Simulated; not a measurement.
**ZrAs (CsCl type): the equilibrium volume**

Aim: the volume at which the pressure of ZrAs (CsCl type) vanishes. The cell was built by placing the elements on the sites of a structure type; the runs don't test whether it is the stable form.

Method: DFT PBE, scalar-relativistic, plane waves, PAW.

## Step 1: The system as given

It takes space group Pm-3m (No. 221, cubic). The conventional cell has a = 3.274 Å, b = 3.274 Å, c = 3.274 Å, α = 90.00°, β = 90.00°, γ = 90.00°. Zr (site symmetry m-3m) is surrounded by 8 As at 2.84 Å. As (site symmetry m-3m) is surrounded by 8 Zr at 2.84 Å.

Structure file:

```
CELL_PARAMETERS angstrom
3.27386 0.00000 0.00000
0.00000 3.27386 0.00000
0.00000 0.00000 3.27386
ATOMIC_POSITIONS crystal
Zr 0.00000 0.00000 0.00000
As 0.50000 0.50000 0.50000
```

## Step 2: At the starting volume

input.yaml

```yaml
crystal:
  lattice:
    - [3.2738647014, 0.0, 0.0]
    - [0.0, 3.2738647014, 0.0]
    - [0.0, 0.0, 3.2738647014]
  atoms:
    - { symbol: Zr, position: [0.0, 0.0, 0.0] }
    - { symbol: As, position: [0.5, 0.5, 0.5] }
basis:
  ecutwfc: 420
  ecutrho_ratio: 4
kpoints:
  mp_grid: { grid: [10, 10, 10] }
hamiltonian:
  xc: pbe
scf:
  occupations: { method: gaussian, width: 0.05 }
output:
  forces: true
  stress: true
  eigenvalues: true
```

Run with:

```console
> dft run input.yaml --threads 2 --pin off --max-ram 2662MiB --backend cpu --events-out ev --progress --plain --runs-dir out
```

Standard output, cut to the lines that bear on the results:

```text
Warning: RAYON_NUM_THREADS=2 ignored (pool sized by the plan → 2); use --threads N
[...]
Pseudopotentials: kind: paw
Pseudopotential: Zr, paw, valence charge 12, recommended cutoff 420 eV (normal), Zr.paw
Pseudopotential: As, paw, valence charge 15, recommended cutoff 420 eV (normal), As.paw
Functional definition: PBE
[...]
Crystal: 2 atoms, lattice volume = 35.090 Å³
Basis set: ecut = 420 eV, 691 PW (Γ), exchange–correlation on 48×48×48 points (8 copies of the dense FFT grid, shifted against one another)
Bands: 18, of which v1, the nominal top of the filled ones, is band 14 counted from 1 (13 counted from 0)
Symmetry: 48 space group operations
Space group: Pm-3m (ITA 221), of the structure as read, at distance tolerance 3.3e-5 Å
k-points: 56 of 1000
[...]
SCF iter   1: F=—  HF=-9041.553011 eV  |F-HF|=—  |Δ(HF+E_count)|=         —  Δρ=3.05e-3  dr2=3.35e-3  ethr=1.77e-3  ⟨swp⟩=5.2  Hψ=4191  notcnv=0
[...]
SCF iter   6: F=-9041.553145 eV  HF=-9041.553145 eV  |F-HF|=1.17e-9  |Δ(HF+E_count)|=   1.29e-9  Δρ=2.86e-6  dr2=2.24e-9  ethr=1.18e-10  ⟨swp⟩=2.4  Hψ=3293  notcnv=0
[...]
SCF converged after 6 iterations
Free energy (F): -9041.553145 eV
[...]
E sigma→0 (E₀):  -9041.552509 eV
Entropy (-TS):   -0.001272 eV (-0.636 meV/atom)
Fermi energy:    16.338679 eV
[...]
--- Forces (eV/Å), atoms counted from 1 ---
  atom   1  Zr     0.00000000    -0.00000000    -0.00000000
  atom   2  As     0.00000000     0.00000000     0.00000000
[...]
--- Stress (GPa, compression-positive) ---
       11.122564       0.000000       0.000000
        0.000000      11.122564       0.000000
        0.000000      -0.000000      11.122564
  P = ⅓ Tr σ = 11.1226 GPa (111.226 kbar)
--- Band table (eV; the first three rows and the last of 56) ---
  k-point 0: bands = ["-32.2500", "-18.7363", "-18.7363", "-18.7336", "-18.7336", "-18.7336", "-10.1395", "-10.1395", "-10.1395", "3.3674", "14.5153", "14.5153", "16.9763", "16.9763", "16.9763", "19.6379", "19.6379", "19.6379"]
[...]
```

Wall time 1.1 s (2 threads of Arm Neoverse V1, shared host); peak memory 0.34 GiB.

Result: volume 17.545 Å³/atom, pressure 11.12 GPa, a metal on this mesh.

## Step 3: Next volume: 18.846 Å³/atom

Edit input.yaml of step 2 so:

```diff
@@ -2,5 +2,5 @@
   lattice:
-    - [3.2738647014, 0.0, 0.0]
-    - [0.0, 3.2738647014, 0.0]
-    - [0.0, 0.0, 3.2738647014]
+    - [3.3528626451, 0.0, 0.0]
+    - [0.0, 3.3528626451, 0.0]
+    - [0.0, 0.0, 3.3528626451]
   atoms:
```

Run with:

```console
> dft run input.yaml --threads 2 --pin off --max-ram 2662MiB --backend cpu --events-out ev --progress --plain --runs-dir out
```

Standard output, cut to the lines that bear on the results:

```text
Warning: RAYON_NUM_THREADS=2 ignored (pool sized by the plan → 2); use --threads N
[...]
[... 4 set-up lines as earlier in the session ...]
[...]
Crystal: 2 atoms, lattice volume = 37.692 Å³
Basis set: ecut = 420 eV, 739 PW (Γ), exchange–correlation on 48×48×48 points (8 copies of the dense FFT grid, shifted against one another)
Bands: 18, of which v1, the nominal top of the filled ones, is band 14 counted from 1 (13 counted from 0)
[... 1 set-up line as earlier in the session ...]
Space group: Pm-3m (ITA 221), of the structure as read, at distance tolerance 3.4e-5 Å
k-points: 56 of 1000
[...]
SCF iter   1: F=—  HF=-9041.644165 eV  |F-HF|=—  |Δ(HF+E_count)|=         —  Δρ=2.78e-3  dr2=2.99e-3  ethr=1.77e-3  ⟨swp⟩=5.2  Hψ=4158  notcnv=0
[...]
SCF iter   7: F=-9041.644513 eV  HF=-9041.644513 eV  |F-HF|=1.04e-7  |Δ(HF+E_count)|=   5.81e-7  Δρ=1.42e-5  dr2=7.17e-8  ethr=3.70e-10  ⟨swp⟩=4.0  Hψ=4193  notcnv=0
[...]
SCF converged after 7 iterations
Free energy (F): -9041.644513 eV
[...]
E sigma→0 (E₀):  -9041.643365 eV
Entropy (-TS):   -0.002296 eV (-1.148 meV/atom)
Fermi energy:    15.042793 eV
[...]
--- Forces (eV/Å), atoms counted from 1 ---
  atom   1  Zr    -0.00000000     0.00000000    -0.00000000
  atom   2  As     0.00000000    -0.00000000    -0.00000000
[...]
--- Stress (GPa, compression-positive) ---
        0.773850       0.000000       0.000000
        0.000000       0.773850       0.000000
        0.000000       0.000000       0.773850
  P = ⅓ Tr σ = 0.7738 GPa (7.738 kbar)
--- Band table (eV; the first three rows and the last of 56) ---
  k-point 0: bands = ["-33.7728", "-20.0116", "-20.0116", "-20.0105", "-20.0105", "-20.0105", "-11.6671", "-11.6671", "-11.6671", "2.4629", "13.4292", "13.4292", "15.5551", "15.5551", "15.5551", "18.0817", "18.0817", "18.0817"]
[...]
```

Run time: 1.2 s. Hardware: 2 threads of Arm Neoverse V1, shared host; peak memory 0.34 GiB.

This gives: volume 18.846 Å³/atom, pressure 0.77 GPa, metallic.

## Step 4: Next volume: 18.967 Å³/atom

Edit input.yaml of step 3 so:

```diff
@@ -2,5 +2,5 @@
   lattice:
-    - [3.3528626451, 0.0, 0.0]
-    - [0.0, 3.3528626451, 0.0]
-    - [0.0, 0.0, 3.3528626451]
+    - [3.3600245151, 0.0, 0.0]
+    - [0.0, 3.3600245151, 0.0]
+    - [0.0, 0.0, 3.3600245151]
   atoms:
```

Run with:

```console
> dft run input.yaml --threads 2 --pin off --max-ram 2662MiB --backend cpu --events-out ev --progress --plain --runs-dir out
```

Standard output, cut to the lines that bear on the results:

```text
Warning: RAYON_NUM_THREADS=2 ignored (pool sized by the plan → 2); use --threads N
[...]
[... 4 set-up lines as earlier in the session ...]
[...]
Crystal: 2 atoms, lattice volume = 37.934 Å³
Basis set: ecut = 420 eV, 739 PW (Γ), exchange–correlation on 48×48×48 points (8 copies of the dense FFT grid, shifted against one another)
Bands: 18, of which v1, the nominal top of the filled ones, is band 14 counted from 1 (13 counted from 0)
[... 2 set-up lines as earlier in the session ...]
k-points: 56 of 1000
[...]
SCF iter   1: F=—  HF=-9041.644760 eV  |F-HF|=—  |Δ(HF+E_count)|=         —  Δρ=2.78e-3  dr2=3.06e-3  ethr=1.77e-3  ⟨swp⟩=5.2  Hψ=4161  notcnv=0
[...]
SCF iter   7: F=-9041.645090 eV  HF=-9041.645090 eV  |F-HF|=1.21e-7  |Δ(HF+E_count)|=   6.34e-7  Δρ=1.52e-5  dr2=8.57e-8  ethr=3.70e-10  ⟨swp⟩=4.0  Hψ=4177  notcnv=0
[...]
SCF converged after 7 iterations
Free energy (F): -9041.645090 eV
[...]
E sigma→0 (E₀):  -9041.643896 eV
Entropy (-TS):   -0.002389 eV (-1.194 meV/atom)
Fermi energy:    14.930299 eV
[...]
--- Forces (eV/Å), atoms counted from 1 ---
  atom   1  Zr    -0.00000000     0.00000000    -0.00000000
  atom   2  As     0.00000000     0.00000000     0.00000000
[...]
--- Stress (GPa, compression-positive) ---
       -0.007706       0.000000       0.000000
       -0.000000      -0.007706       0.000000
        0.000000       0.000000      -0.007706
  P = ⅓ Tr σ = -0.0077 GPa (-0.077 kbar)
--- Band table (eV; the first three rows and the last of 56) ---
  k-point 0: bands = ["-33.9062", "-20.1216", "-20.1216", "-20.1207", "-20.1207", "-20.1207", "-11.8006", "-11.8006", "-11.8006", "2.3854", "13.3344", "13.3344", "15.4332", "15.4332", "15.4332", "17.9463", "17.9463", "17.9463"]
[...]
```

Run time: 1.2 s. Hardware: 2 threads of Arm Neoverse V1, shared host; peak memory 0.34 GiB.

Read off: volume 18.967 Å³/atom, pressure -0.01 GPa, a metal on this mesh.

## Step 5: The volume search in one table

```tsv
step	level	mesh	relaxed	volume (Å³/atom)	pressure (GPa)
2	PBE	10×10×10	nothing	17.545	11.12
3	PBE	10×10×10	nothing	18.846	0.77
4	PBE	10×10×10	nothing	18.967	-0.01
```

The cell before and after:

| cell as typed | before | after | change |
| --- | --- | --- | --- |
| a (Å) | 3.274 | 3.360 | +2.6 % |
| b (Å) | 3.274 | 3.360 | +2.6 % |
| c (Å) | 3.274 | 3.360 | +2.6 % |
| volume (Å³/atom) | 17.545 | 18.967 | +8.1 % |
| shortest distance (Å) | 2.835 | 2.910 | +2.6 % |
| space group | Pm-3m | Pm-3m | same |

## Step 6: Outcome

```
         quantity                                                                      value
           volume                                                             18.967 Å³/atom
         pressure                                                                  -0.01 GPa
conventional cell  a = 3.360 Å, b = 3.360 Å, c = 3.360 Å, α = 90.00°, β = 90.00°, γ = 90.00°
  gap on the mesh                                                               none (metal)
```

In words: Over the 3 runs shown the cell moved from 17.54 to 18.97 Å³/atom, a change of +8.1 %, where the pressure is zero within 0.01 GPa.
